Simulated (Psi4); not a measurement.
# PbTe (SMILES [Te][Pb]): B3LYP/def2-TZVP (core potential, sweep point 3)

What is the vertical singlet–triplet gap of PbTe at B3LYP/def2-TZVP (core potential, sweep point 3)? 

The results are computed with Psi4 1.11.

## (1) The structure to begin with

The species is PbTe (2 atoms), meant as a singlet with charge 0. SMILES: `[Te][Pb]`. The coordinates come from a PBE0-D4/def2-TZVP relaxation.

Bond lengths: Te1–Pb2 2.590 Å.

## (2) A single-point energy at B3LYP/def2-TZVP (core potential, sweep point 3)

pbte.inp

```
memory 1600 mb

molecule system {
  Te     0.00000000     0.00000000    -0.01696974
  Pb     0.00000000     0.00000000     4.87717526
  units au
  symmetry c1
}

set basis def2-TZVP
set puream true
set scf_type pk
set dft_radial_points 99
set dft_spherical_points 590

energy('b3lyp')
```

Started as:

```bash
$ psi4 -n 1 pbte.inp pbte.out
```

pbte.out:

```text
[...]
    !!!  WARNING: ECP capability is in beta. Please check occupations closely.  !!!
[...]
  Running in c1 symmetry.
[...]
  Nuclear repulsion =  107.884012427094021
[...]
  Multiplicity = 1
[...]
  Nalpha       = 23
  Nbeta        = 23
[...]
    Number of basis functions: 100
[...]
 WARNING: Atomic UHF is not converging! Try casting from a smaller basis or call Rob at CCMST.
   -------------------------
[...]
   @RKS iter   1:  -460.28263651311147   -2.14768e+00   1.24592e-02 ADIIS/DIIS
[...]
   @RKS iter  11:  -461.12074072023995   -2.40940e-08   5.36477e-07 DIIS
[...]
    Orbital Energies [Eh]
    ---------------------
    Doubly Occupied:
       1A     -6.239449     2A     -5.521929     3A     -4.369159
       4A     -4.368665     5A     -4.368665     6A     -3.356247
       7A     -3.356247     8A     -3.348817     9A     -1.566187
      10A     -1.564688    11A     -1.564688    12A     -1.563923
      13A     -1.563922    14A     -0.864915    15A     -0.864914
      16A     -0.863138    17A     -0.858861    18A     -0.858861
      19A     -0.603941    20A     -0.471055    21A     -0.243012
      22A     -0.229231    23A     -0.229231
[...]
  @RKS Final Energy:  -461.12074072023995
   => Energetics <=
    Nuclear Repulsion Energy =            107.8840124270940208
    One-Electron Energy =               -1019.1812372848262385
    Two-Electron Energy =                 480.2087323576856761
    DFT Exchange-Correlation Energy =     -30.0322482201934342
    Empirical Dispersion Energy =           0.0000000000000000
    VV10 Nonlocal Energy =                  0.0000000000000000
    Total Energy =                       -461.1207407202399509
[...]
 Multipole Moments:
 ------------------------------------------------------------------------------------
     Multipole            Electronic (a.u.)      Nuclear  (a.u.)        Total (a.u.)
 ------------------------------------------------------------------------------------
 L = 1.  Multiply by 2.5417464519 to convert [e a0] to [Debye]
 Dipole X            :          0.0000043            0.0000000            0.0000043
 Dipole Y            :          0.0000013            0.0000000            0.0000013
 Dipole Z            :         32.1604525          -30.9032290            1.2572236
 Magnitude           :                                                    1.2572236
[...]
```

Wall time 11 s (1 thread of Intel Xeon at 2.70GHz, shared host); peak memory 0.64 GiB.

## (3) The triplet at the same level

input.inp

```
memory 1.6 GB

molecule geom {
  0 3
  Te     0.00000000     0.00000000    -0.01696974
  Pb     0.00000000     0.00000000     4.87717526
  units au
  symmetry c1
}

set {
  basis def2-TZVP
  reference uks
  puream true
  scf_type pk
  dft_radial_points 99
  dft_spherical_points 590
  maxiter 100
}

E, wfn = energy('b3lyp', return_wfn=True)
```

Started as:

```bash
$ psi4 -n 1 input.inp input.out
```

input.out:

```text
[...]
    !!!  WARNING: ECP capability is in beta. Please check occupations closely.  !!!
[...]
  Running in c1 symmetry.
[...]
  Nuclear repulsion =  107.884012427094021
[...]
  Multiplicity = 3
[...]
  Nalpha       = 24
  Nbeta        = 22
[...]
    Number of basis functions: 100
[...]
 WARNING: Atomic UHF is not converging! Try casting from a smaller basis or call Rob at CCMST.
   -------------------------
[...]
   @UKS iter   1:  -460.45382818837186   -2.31888e+00   1.10273e-02 ADIIS/DIIS
[...]
   @UKS iter  17:  -461.04629560859792   -1.68225e-07   9.47536e-07 DIIS
[...]
   @S^2 Observed:                2.004005073E+00
[...]
    Orbital Energies [Eh]
    ---------------------
    Alpha Occupied:
       1A     -6.272561     2A     -5.502804     3A     -4.409372
       4A     -4.399363     5A     -4.397171     6A     -3.338698
       7A     -3.332674     8A     -3.331951     9A     -1.604640
      10A     -1.602470    11A     -1.600005    12A     -1.592728
      13A     -1.592085    14A     -0.851647    15A     -0.845733
      16A     -0.843980    17A     -0.842111    18A     -0.840087
      19A     -0.639051    20A     -0.478751    21A     -0.283364
      22A     -0.257673    23A     -0.253422    24A     -0.153675
    Alpha Virtual:
      25A     -0.100408    26A     -0.015029    27A      0.086058
[...]
  @UKS Final Energy:  -461.04629560859792
   => Energetics <=
    Nuclear Repulsion Energy =            107.8840124270940208
    One-Electron Energy =               -1018.7387446744173758
    Two-Electron Energy =                 479.8568095013546326
    DFT Exchange-Correlation Energy =     -30.0483728626292077
    Empirical Dispersion Energy =           0.0000000000000000
    VV10 Nonlocal Energy =                  0.0000000000000000
    Total Energy =                       -461.0462956085979158
[...]
 Multipole Moments:
 ------------------------------------------------------------------------------------
     Multipole            Electronic (a.u.)      Nuclear  (a.u.)        Total (a.u.)
 ------------------------------------------------------------------------------------
 L = 1.  Multiply by 2.5417464519 to convert [e a0] to [Debye]
 Dipole X            :          0.0000095            0.0000000            0.0000095
 Dipole Y            :         -0.0000088            0.0000000           -0.0000088
 Dipole Z            :         31.1986181          -30.9032290            0.2953891
 Magnitude           :                                                    0.2953891
[...]
```

Run time: 20 s. Hardware: 1 thread of Intel Xeon at 2.70GHz, shared host; peak memory 0.66 GiB.

## (4) Summary of results

At B3LYP/def2-TZVP (core potential, sweep point 3):

```
                                        quantity          value
                           singlet: total energy  -461.12074 Eh
                          singlet: dipole moment         3.20 D
                            singlet: HOMO energy       -6.24 eV
                            singlet: LUMO energy       -2.76 eV
                          singlet: HOMO–LUMO gap        3.47 eV
                           triplet: total energy  -461.04630 Eh
                          triplet: dipole moment         0.75 D
     triplet: HOMO energy (highest over α and β)       -4.18 eV
                                   triplet: ⟨S²⟩          2.004
vertical energy of the triplet above the singlet       2.026 eV
```

What this shows: At this shape the triplet lies 2.03 eV (195 kJ/mol) above the singlet.
